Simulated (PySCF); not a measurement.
# C₃H₇FOSi: core binding energies at several levels of theory, part 2 of 4

PySCF 2.14.0. Atoms count from 0. The steps go on from the part before.

### 5 Core-electron binding energies: PBE0, X2C

Job settings and geometry (Å):

```
{"job": {"kind": "xps", "xc": "PBE0"}, "charge": 0, "multiplicity": 1}
O     -0.707533     1.753739     0.754025
C     -1.487696     0.886147     0.469765
C     -1.064253    -0.536286     0.174955
F     -2.123904    -1.173508    -0.430588
C      0.187630    -0.628319    -0.666271
Si     1.735132     0.247717     0.017620
H     -2.592349     1.061094     0.422255
H     -0.900448    -1.022233     1.157901
H     -0.026218    -0.231529    -1.673345
H      0.439172    -1.693075    -0.793670
H      1.846964     1.664070    -0.423950
H      2.913959    -0.497796    -0.527806
H      1.779323     0.149371     1.507033
```

Level: delta-SCF UKS PBE0, pcX-2 on the ionised atom, pcseg-1 elsewhere, spin-free X2C.

The log of the run:

```text
ground state, core basis on atom 0 (O), 154 functions
  cycle   1  E = -583.18525260  |g| = 8.66e-01
  cycle   2  E = -582.71000332  |g| = 1.80e+00
  cycle   3  E = -583.32290299  |g| = 1.56e-01
  cycle   4  E = -583.32662645  |g| = 8.43e-02
  cycle   5  E = -583.32782388  |g| = 1.29e-02
  cycle   6  E = -583.32785433  |g| = 5.53e-03
  cycle   7  E = -583.32786091  |g| = 1.10e-03
  cycle   8  E = -583.32786051  |g| = 3.79e-04
  E(ground) = -583.32793083 Eh
hole in O 1s of atom 0
  cycle   1  E = -562.72654666  |g| = 2.23e+00
  cycle   2  E = -561.63526321  |g| = 2.28e+00
  cycle   3  E = -563.34851374  |g| = 5.82e-01
  cycle   4  E = -563.51665737  |g| = 2.90e-01
  cycle   5  E = -563.54774396  |g| = 9.62e-02
  cycle   6  E = -563.55089991  |g| = 3.07e-02
  cycle   7  E = -563.55124885  |g| = 5.50e-03
  cycle   8  E = -563.55126560  |g| = 2.68e-03
  cycle   9  E = -563.55126957  |g| = 8.05e-04
  cycle  10  E = -563.55127107  |g| = 3.06e-04
  E(ion) = -563.55137283 Eh   <S^2> = 0.7609   hole on atom = 1.000   binding energy = 538.148 eV
ground state, core basis on atom 1 (C), 154 functions
  cycle   1  E = -583.30554728  |g| = 8.46e-02
  cycle   2  E = -583.30329846  |g| = 1.26e-01
  cycle   3  E = -583.30614614  |g| = 2.42e-02
  cycle   4  E = -583.30625680  |g| = 2.23e-03
  cycle   5  E = -583.30625902  |g| = 3.83e-04
  E(ground) = -583.30618151 Eh
hole in C 1s of atom 1
  cycle   1  E = -571.97477839  |g| = 1.50e+00
  cycle   2  E = -569.98775075  |g| = 2.15e+00
  cycle   3  E = -572.28907573  |g| = 6.14e-01
  cycle   4  E = -572.43586788  |g| = 4.43e-01
  cycle   5  E = -572.49978651  |g| = 1.76e-01
  cycle   6  E = -572.51153845  |g| = 4.77e-02
  cycle   7  E = -572.51257819  |g| = 1.38e-02
  cycle   8  E = -572.51272845  |g| = 6.96e-03
  cycle   9  E = -572.51280932  |g| = 4.37e-03
  cycle  10  E = -572.51289299  |g| = 2.65e-03
  cycle  11  E = -572.51293526  |g| = 9.51e-04
  cycle  12  E = -572.51293947  |g| = 3.42e-04
  E(ion) = -572.51289055 Eh   <S^2> = 0.8067   hole on atom = 1.000   binding energy = 293.700 eV
ground state, core basis on atom 2 (C), 154 functions
  cycle   1  E = -583.30657460  |g| = 6.24e-02
  cycle   2  E = -583.30651797  |g| = 3.19e-02
  cycle   3  E = -583.30660505  |g| = 2.41e-02
  cycle   4  E = -583.30670807  |g| = 3.31e-03
  cycle   5  E = -583.30671017  |g| = 6.19e-04
  cycle   6  E = -583.30671028  |g| = 2.66e-04
  E(ground) = -583.30658911 Eh
hole in C 1s of atom 2
  cycle   1  E = -571.98089768  |g| = 1.52e+00
  cycle   2  E = -568.78502626  |g| = 2.69e+00
  cycle   3  E = -572.23775482  |g| = 8.11e-01
  cycle   4  E = -572.46112492  |g| = 4.39e-01
  cycle   5  E = -572.52764213  |g| = 1.18e-01
  cycle   6  E = -572.53033293  |g| = 8.84e-02
  cycle   7  E = -572.53312002  |g| = 9.33e-03
  cycle   8  E = -572.53315906  |g| = 2.73e-03
  cycle   9  E = -572.53316485  |g| = 1.39e-03
  cycle  10  E = -572.53316697  |g| = 6.13e-04
  cycle  11  E = -572.53316688  |g| = 1.52e-04
  E(ion) = -572.53313231 Eh   <S^2> = 0.7652   hole on atom = 1.000   binding energy = 293.161 eV
ground state, core basis on atom 3 (F), 154 functions
  cycle   1  E = -583.35191084  |g| = 1.12e-01
  cycle   2  E = -583.35165122  |g| = 5.77e-02
  cycle   3  E = -583.35179041  |g| = 4.98e-02
  cycle   4  E = -583.35215332  |g| = 4.34e-03
  cycle   5  E = -583.35215615  |g| = 1.10e-03
  cycle   6  E = -583.35215577  |g| = 2.32e-04
  E(ground) = -583.35222681 Eh
hole in F 1s of atom 3
  cycle   1  E = -557.02102496  |g| = 2.60e+00
  cycle   2  E = -556.92718425  |g| = 2.12e+00
  cycle   3  E = -557.82308193  |g| = 5.09e-01
  cycle   4  E = -557.82718304  |g| = 4.99e-01
  cycle   5  E = -557.92305981  |g| = 8.97e-02
  cycle   6  E = -557.92627360  |g| = 2.20e-02
  cycle   7  E = -557.92648725  |g| = 3.35e-03
  cycle   8  E = -557.92649340  |g| = 1.05e-03
  cycle   9  E = -557.92649350  |g| = 3.42e-04
  E(ion) = -557.92646008 Eh   <S^2> = 0.7556   hole on atom = 1.000   binding energy = 691.870 eV
ground state, core basis on atom 4 (C), 154 functions
  cycle   1  E = -583.30162551  |g| = 7.83e-02
  cycle   2  E = -583.30110388  |g| = 7.83e-02
  cycle   3  E = -583.30204177  |g| = 1.90e-02
  cycle   4  E = -583.30210124  |g| = 2.60e-03
  cycle   5  E = -583.30210241  |g| = 8.61e-04
  cycle   6  E = -583.30210166  |g| = 1.39e-04
  E(ground) = -583.30205318 Eh
hole in C 1s of atom 4
  cycle   1  E = -572.06550412  |g| = 1.52e+00
  cycle   2  E = -571.61861237  |g| = 1.67e+00
  cycle   3  E = -572.59743364  |g| = 2.89e-01
  cycle   4  E = -572.62187911  |g| = 1.63e-01
  cycle   5  E = -572.63015058  |g| = 4.18e-02
  cycle   6  E = -572.63069028  |g| = 2.12e-02
  cycle   7  E = -572.63085886  |g| = 3.08e-03
  cycle   8  E = -572.63086579  |g| = 1.34e-03
  cycle   9  E = -572.63086784  |g| = 4.99e-04
  E(ion) = -572.63088842 Eh   <S^2> = 0.7630   hole on atom = 1.000   binding energy = 290.377 eV
ground state, core basis on atom 5 (Si), 165 functions
  cycle   1  E = -583.36605733  |g| = 2.09e-01
  cycle   2  E = -583.36608138  |g| = 3.22e-02
  cycle   3  E = -583.36604333  |g| = 3.06e-02
  cycle   4  E = -583.36623253  |g| = 6.77e-03
  cycle   5  E = -583.36624110  |g| = 1.88e-03
  cycle   6  E = -583.36624099  |g| = 3.04e-04
  E(ground) = -583.36633265 Eh
hole in Si 1s of atom 5
  cycle   1  E = -514.51078596  |g| = 4.38e+00
  cycle   2  E = -515.01088703  |g| = 1.84e+00
  cycle   3  E = -515.48331609  |g| = 4.56e-01
  cycle   4  E = -515.57210009  |g| = 1.68e-01
  cycle   5  E = -515.58487850  |g| = 5.61e-02
  cycle   6  E = -515.58597610  |g| = 1.62e-02
  cycle   7  E = -515.58605493  |g| = 7.16e-03
  cycle   8  E = -515.58607466  |g| = 1.53e-03
  cycle   9  E = -515.58607563  |g| = 4.05e-04
  E(ion) = -515.58616657 Eh   <S^2> = 0.7519   hole on atom = 1.000   binding energy = 1844.392 eV
hole in Si 2p of atom 5
  cycle   1  E = -579.12164170  |g| = 1.22e+00
  cycle   2  E = -579.20613977  |g| = 8.73e-01
  cycle   3  E = -579.43724360  |g| = 1.31e-01
  cycle   4  E = -579.44507231  |g| = 6.07e-02
  cycle   5  E = -579.44632804  |g| = 2.27e-02
  cycle   6  E = -579.44651479  |g| = 7.10e-03
  cycle   7  E = -579.44653406  |g| = 1.94e-03
  cycle   8  E = -579.44653626  |g| = 8.44e-04
  cycle   9  E = -579.44653687  |g| = 3.06e-04
  E(ion) = -579.44663796 Eh   <S^2> = 0.7529   hole on atom = 1.002   binding energy = 106.660 eV
  2p3/2 = 106.464 eV   2p1/2 = 107.080 eV
```

It took 62 s on 1 thread of Arm Neoverse V1, shared host; peak memory 0.64 GiB.

Binding energies by hole, beside the orbital energy of the ground state; the difference holds orbital relaxation and, for a density functional, its self-interaction error:

```csv
hole,stands for,environment,ΔSCF (eV; 2p as the shell's mean),−ε (eV),⟨S²⟩
O1s on O0,O0,aldehyde oxygen,538.15,523.8,0.761
C1s on C1,C1,aldehyde carbonyl carbon,293.70,281.4,0.807
C1s on C2,C2,"sp3 CH bonded to F, α to a carbonyl",293.16,281.2,0.765
F1s on F3,F3,fluorine on an sp3 carbon,691.87,674.7,0.756
C1s on C4,C4,sp3 CH2 bonded to Si,290.38,278.8,0.763
Si1s on Si5,Si5,"silicon bonded to C, 3 H",1844.39,1806.6,0.752
Si2p on Si5,Si5,"silicon bonded to C, 3 H",106.67,99.5,0.753
```

With the spin-orbit splitting: Si5 2p3/2 106.46, 2p1/2 107.08 eV. The table gives each 2p level as the mean over the whole 2p shell (two parts 2p3/2, one part 2p1/2), which differs a little from the single hole in the log.

### 6 Core-electron binding energies: PBE, X2C

Same as in step 5 but for these lines:

```diff
@@ -1,2 +1,2 @@
-{"job": {"kind": "xps", "xc": "PBE0"}, "charge": 0, "multiplicity": 1}
+{"job": {"kind": "xps", "xc": "PBE"}, "charge": 0, "multiplicity": 1}
 O     -0.707533     1.753739     0.754025
```

Level: delta-SCF UKS PBE, pcX-2 on the ionised atom, pcseg-1 elsewhere, spin-free X2C.

The log of the run:

```text
ground state, core basis on atom 0 (O), 154 functions
  cycle   1  E = -583.12907416  |g| = 9.31e-01
  cycle   2  E = -582.02757558  |g| = 2.44e+00
  cycle   3  E = -583.26784310  |g| = 3.32e-01
  cycle   4  E = -583.28780677  |g| = 1.56e-01
  cycle   5  E = -583.29244411  |g| = 3.02e-02
  cycle   6  E = -583.29260977  |g| = 1.32e-02
  cycle   7  E = -583.29264712  |g| = 2.87e-03
  cycle   8  E = -583.29264926  |g| = 9.54e-04
  cycle   9  E = -583.29265005  |g| = 1.51e-04
  E(ground) = -583.29275241 Eh
hole in O 1s of atom 0
  cycle   1  E = -562.70172843  |g| = 2.24e+00
  cycle   2  E = -560.73277117  |g| = 2.67e+00
  cycle   3  E = -563.13742965  |g| = 8.08e-01
  cycle   4  E = -563.34687080  |g| = 6.48e-01
  cycle   5  E = -563.50468650  |g| = 2.31e-01
  cycle   6  E = -563.52336025  |g| = 9.48e-02
  cycle   7  E = -563.52795265  |g| = 2.43e-02
  cycle   8  E = -563.52824761  |g| = 1.21e-02
  cycle   9  E = -563.52831231  |g| = 2.82e-03
  cycle  10  E = -563.52831656  |g| = 7.57e-04
  cycle  11  E = -563.52831806  |g| = 2.37e-04
  E(ion) = -563.52846452 Eh   <S^2> = 0.7594   hole on atom = 1.000   binding energy = 537.814 eV
ground state, core basis on atom 1 (C), 154 functions
  cycle   1  E = -583.26975253  |g| = 1.01e-01
  cycle   2  E = -583.26236431  |g| = 2.08e-01
  cycle   3  E = -583.27030748  |g| = 4.46e-02
  cycle   4  E = -583.27069059  |g| = 8.46e-03
  cycle   5  E = -583.27070552  |g| = 1.34e-03
  cycle   6  E = -583.27070657  |g| = 4.69e-04
  E(ground) = -583.27060477 Eh
hole in C 1s of atom 1
  cycle   1  E = -571.95906554  |g| = 1.52e+00
  cycle   2  E = -569.29044572  |g| = 2.53e+00
  cycle   3  E = -572.21184174  |g| = 7.05e-01
  cycle   4  E = -572.12127576  |g| = 9.00e-01
  cycle   5  E = -572.46377290  |g| = 2.77e-01
  cycle   6  E = -572.49729750  |g| = 1.01e-01
  cycle   7  E = -572.49373911  |g| = 1.06e-01
  cycle   8  E = -572.50309562  |g| = 3.38e-02
  cycle   9  E = -572.50325689  |g| = 3.19e-02
  cycle  10  E = -572.50406992  |g| = 9.39e-03
  cycle  11  E = -572.50414678  |g| = 2.86e-03
  cycle  12  E = -572.50415591  |g| = 6.94e-04
  cycle  13  E = -572.50415504  |g| = 3.71e-04
  E(ion) = -572.50408137 Eh   <S^2> = 0.8345   hole on atom = 1.000   binding energy = 292.972 eV
ground state, core basis on atom 2 (C), 154 functions
  cycle   1  E = -583.27077315  |g| = 7.77e-02
  cycle   2  E = -583.27031963  |g| = 5.88e-02
  cycle   3  E = -583.27052160  |g| = 4.95e-02
  cycle   4  E = -583.27091844  |g| = 1.50e-02
  cycle   5  E = -583.27096268  |g| = 3.04e-03
  cycle   6  E = -583.27096455  |g| = 5.19e-04
  cycle   7  E = -583.27096459  |g| = 3.20e-05
  E(ground) = -583.27076854 Eh
hole in C 1s of atom 2
  cycle   1  E = -571.96277290  |g| = 1.53e+00
  cycle   2  E = -567.40310104  |g| = 3.24e+00
  cycle   3  E = -572.03262742  |g| = 1.05e+00
  cycle   4  E = -572.31215443  |g| = 7.38e-01
  cycle   5  E = -572.49593784  |g| = 2.25e-01
  cycle   6  E = -572.50630103  |g| = 1.79e-01
  cycle   7  E = -572.51770331  |g| = 1.79e-02
  cycle   8  E = -572.51784709  |g| = 6.98e-03
  cycle   9  E = -572.51786975  |g| = 2.35e-03
  cycle  10  E = -572.51787309  |g| = 4.43e-04
  E(ion) = -572.51778173 Eh   <S^2> = 0.7621   hole on atom = 1.000   binding energy = 292.604 eV
ground state, core basis on atom 3 (F), 154 functions
  cycle   1  E = -583.31637401  |g| = 1.40e-01
  cycle   2  E = -583.31533961  |g| = 9.54e-02
  cycle   3  E = -583.31544529  |g| = 9.27e-02
  cycle   4  E = -583.31671302  |g| = 7.04e-03
  cycle   5  E = -583.31671921  |g| = 2.70e-03
  cycle   6  E = -583.31671995  |g| = 6.91e-04
  cycle   7  E = -583.31671917  |g| = 9.41e-05
  E(ground) = -583.31680774 Eh
hole in F 1s of atom 3
  cycle   1  E = -556.99280094  |g| = 2.61e+00
  cycle   2  E = -555.09944821  |g| = 2.84e+00
  cycle   3  E = -556.92812575  |g| = 1.38e+00
  cycle   4  E = -557.66589989  |g| = 7.83e-01
  cycle   5  E = -557.82343071  |g| = 4.31e-01
  cycle   6  E = -557.89853224  |g| = 9.22e-02
  cycle   7  E = -557.90214051  |g| = 9.91e-03
  cycle   8  E = -557.90218458  |g| = 5.06e-03
  cycle   9  E = -557.90219710  |g| = 1.45e-03
  cycle  10  E = -557.90219695  |g| = 2.82e-04
  E(ion) = -557.90214367 Eh   <S^2> = 0.7546   hole on atom = 1.000   binding energy = 691.568 eV
ground state, core basis on atom 4 (C), 154 functions
  cycle   1  E = -583.26647913  |g| = 8.20e-02
  cycle   2  E = -583.26561723  |g| = 8.17e-02
  cycle   3  E = -583.26647490  |g| = 4.18e-02
  cycle   4  E = -583.26677347  |g| = 6.13e-03
  cycle   5  E = -583.26678132  |g| = 1.79e-03
  cycle   6  E = -583.26677956  |g| = 3.57e-04
  E(ground) = -583.26670499 Eh
hole in C 1s of atom 4
  cycle   1  E = -572.04237271  |g| = 1.53e+00
  cycle   2  E = -570.82140198  |g| = 2.18e+00
  cycle   3  E = -572.52327742  |g| = 4.62e-01
  cycle   4  E = -572.51310333  |g| = 5.10e-01
  cycle   5  E = -572.60140463  |g| = 1.44e-01
  cycle   6  E = -572.60862166  |g| = 6.28e-02
  cycle   7  E = -572.61001703  |g| = 7.66e-03
  cycle   8  E = -572.61004369  |g| = 2.43e-03
  cycle   9  E = -572.61004570  |g| = 4.85e-04
  E(ion) = -572.61006385 Eh   <S^2> = 0.7607   hole on atom = 1.000   binding energy = 289.982 eV
ground state, core basis on atom 5 (Si), 165 functions
  cycle   1  E = -583.33190921  |g| = 2.67e-01
  cycle   2  E = -583.33183438  |g| = 4.90e-02
  cycle   3  E = -583.33151302  |g| = 5.59e-02
  cycle   4  E = -583.33209978  |g| = 1.72e-02
  cycle   5  E = -583.33215004  |g| = 6.02e-03
  cycle   6  E = -583.33215820  |g| = 1.23e-03
  cycle   7  E = -583.33215800  |g| = 2.75e-04
  E(ground) = -583.33228798 Eh
hole in Si 1s of atom 5
  cycle   1  E = -514.50966257  |g| = 4.42e+00
  cycle   2  E = -513.92725795  |g| = 2.52e+00
  cycle   3  E = -512.37272146  |g| = 1.71e+00
  cycle   4  E = -513.53207118  |g| = 1.51e+00
  cycle   5  E = -515.46997140  |g| = 5.38e-01
  cycle   6  E = -515.46547770  |g| = 5.68e-01
  cycle   7  E = -515.59087434  |g| = 8.99e-02
  cycle   8  E = -515.59356387  |g| = 4.47e-02
  cycle   9  E = -515.59430994  |g| = 9.33e-03
  cycle  10  E = -515.59435351  |g| = 2.04e-03
  cycle  11  E = -515.59435614  |g| = 1.07e-03
  cycle  12  E = -515.59435679  |g| = 3.38e-04
  E(ion) = -515.59448855 Eh   <S^2> = 0.7515   hole on atom = 1.000   binding energy = 1843.239 eV
hole in Si 2p of atom 5
  cycle   1  E = -579.09655230  |g| = 1.23e+00
  cycle   2  E = -578.72426249  |g| = 1.32e+00
  cycle   3  E = -579.34639765  |g| = 3.91e-01
  cycle   4  E = -579.40314624  |g| = 2.39e-01
  cycle   5  E = -579.41483895  |g| = 1.49e-01
  cycle   6  E = -579.42416815  |g| = 3.74e-02
  cycle   7  E = -579.42471093  |g| = 8.90e-03
  cycle   8  E = -579.42473888  |g| = 2.60e-03
  cycle   9  E = -579.42474267  |g| = 8.26e-04
  cycle  10  E = -579.42474291  |g| = 2.73e-04
  E(ion) = -579.42488463 Eh   <S^2> = 0.7518   hole on atom = 1.002   binding energy = 106.326 eV
  2p3/2 = 106.128 eV   2p1/2 = 106.752 eV
```

It took 33 s on 1 thread of Arm Neoverse V1, shared host; peak memory 0.56 GiB.

The holes in one table. −ε is the ground-state orbital energy:

```csv
hole,stands for,environment,ΔSCF (eV; 2p as the shell's mean),−ε (eV),⟨S²⟩
O1s on O0,O0,aldehyde oxygen,537.81,511.3,0.759
C1s on C1,C1,aldehyde carbonyl carbon,292.97,271.9,0.834
C1s on C2,C2,"sp3 CH bonded to F, α to a carbonyl",292.60,271.8,0.762
F1s on F3,F3,fluorine on an sp3 carbon,691.57,660.7,0.755
C1s on C4,C4,sp3 CH2 bonded to Si,289.98,269.5,0.761
Si1s on Si5,Si5,"silicon bonded to C, 3 H",1843.24,1783.4,0.751
Si2p on Si5,Si5,"silicon bonded to C, 3 H",106.34,94.0,0.752
```

With the spin-orbit splitting: Si5 2p3/2 106.13, 2p1/2 106.75 eV. The table gives each 2p level as the mean over the whole 2p shell (two parts 2p3/2, one part 2p1/2), which differs a little from the single hole in the log.

(Continued in part 3 of 4.)
